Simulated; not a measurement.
# Si3Sn4: the cost of one run

Computed with an electronic-structure code (DFT PBE, scalar-relativistic, plane waves, PAW, unless a step names another level, unless a step's input says otherwise).

6 further runs of the same task are left out: 4 that didn't finish, 2 set aside as unsound or not needed.

**1. The system as given**

Symmetry: C2, No. 5, monoclinic system. Conventional cell: a = 6.975 Å, b = 4.199 Å, c = 12.281 Å, α = 90.00°, β = 91.70°, γ = 90.00°. Around Si (site symmetry 1) lie 5 Sn at 2.62 to 2.92 Å. Si (site symmetry 2) has 6 Sn at 2.74 to 2.90 Å as nearest neighbours. Around Sn (site symmetry 1) lie 5 Si at 2.74 to 2.92 Å. Around Sn (site symmetry 1) lie 3 Si at 2.62 to 2.67 Å and 1 Sn at 2.91 Å.

Coordinates:

```xyz
7
Lattice="3.4790 -2.0993 0.2410 3.4790 2.0993 0.2410 -0.4851 0.0000 12.2711" Properties=species:S:1:pos:R:3 pbc="T T T"
Si    2.1181    1.4492    9.8151
Si    4.3548    1.4492    2.9380
Si    3.2364   -1.1095    6.3766
Sn    4.2389    0.8786    7.9681
Sn    2.2339    0.8786    4.7850
Sn    3.3437   -0.6848    1.6903
Sn    3.1292   -0.6848   11.0628
```

It came out lowest among 20 distinct ends of the trial cells. At a tolerance of 0.05 Å it has space group C2 (No. 5).

**2. A stricter relaxation, on the response runs' mesh and smearing**

Input file input.yaml:

```yaml
crystal:
  lattice:
    - [3.4790105218, -2.0993498473, 0.2410403015]
    - [3.4790105218, 2.0993498473, 0.2410403015]
    - [-0.4851223328, 0.0, 12.271085074]
  atoms:
    - { symbol: Si, position: [0.0140336718, 0.7043480429, 0.7857472284] }
    - { symbol: Si, position: [0.2956519571, 0.9859663282, 0.2142527716] }
    - { symbol: Si, position: [0.7642404021, 0.2357595979, 0.5] }
    - { symbol: Sn, position: [0.4434408991, 0.8619645863, 0.6236992003] }
    - { symbol: Sn, position: [0.1380354137, 0.5565591009, 0.3763007997] }
    - { symbol: Sn, position: [0.6519162636, 0.3257332871, 0.1185455258] }
    - { symbol: Sn, position: [0.6742667129, 0.3480837364, 0.8814544742] }
basis:
  ecutwfc: 420
kpoints:
  mp_grid: { grid: [8, 8, 4] }
hamiltonian:
  xc: pbe
scf:
  occupations: { method: gaussian, width: 0.1 }
output:
  forces: true
  stress: true
  eigenvalues: true
relax:
  adjacent_minimum: "off"
  f_tol: 0.001
  max_steps: 60
  cell: { stress_tol: 0.01 }
```

The run is started by

```sh
$ dft run input.yaml --threads 3 --pin off --max-ram 7680MiB --backend cpu --events-out ev --progress --plain --runs-dir out
```

Q: Estimate wall time and peak memory on 3 threads of Intel Xeon at 2.70GHz, shared host.

About 2.1 min, with a peak of 0.78 GiB.
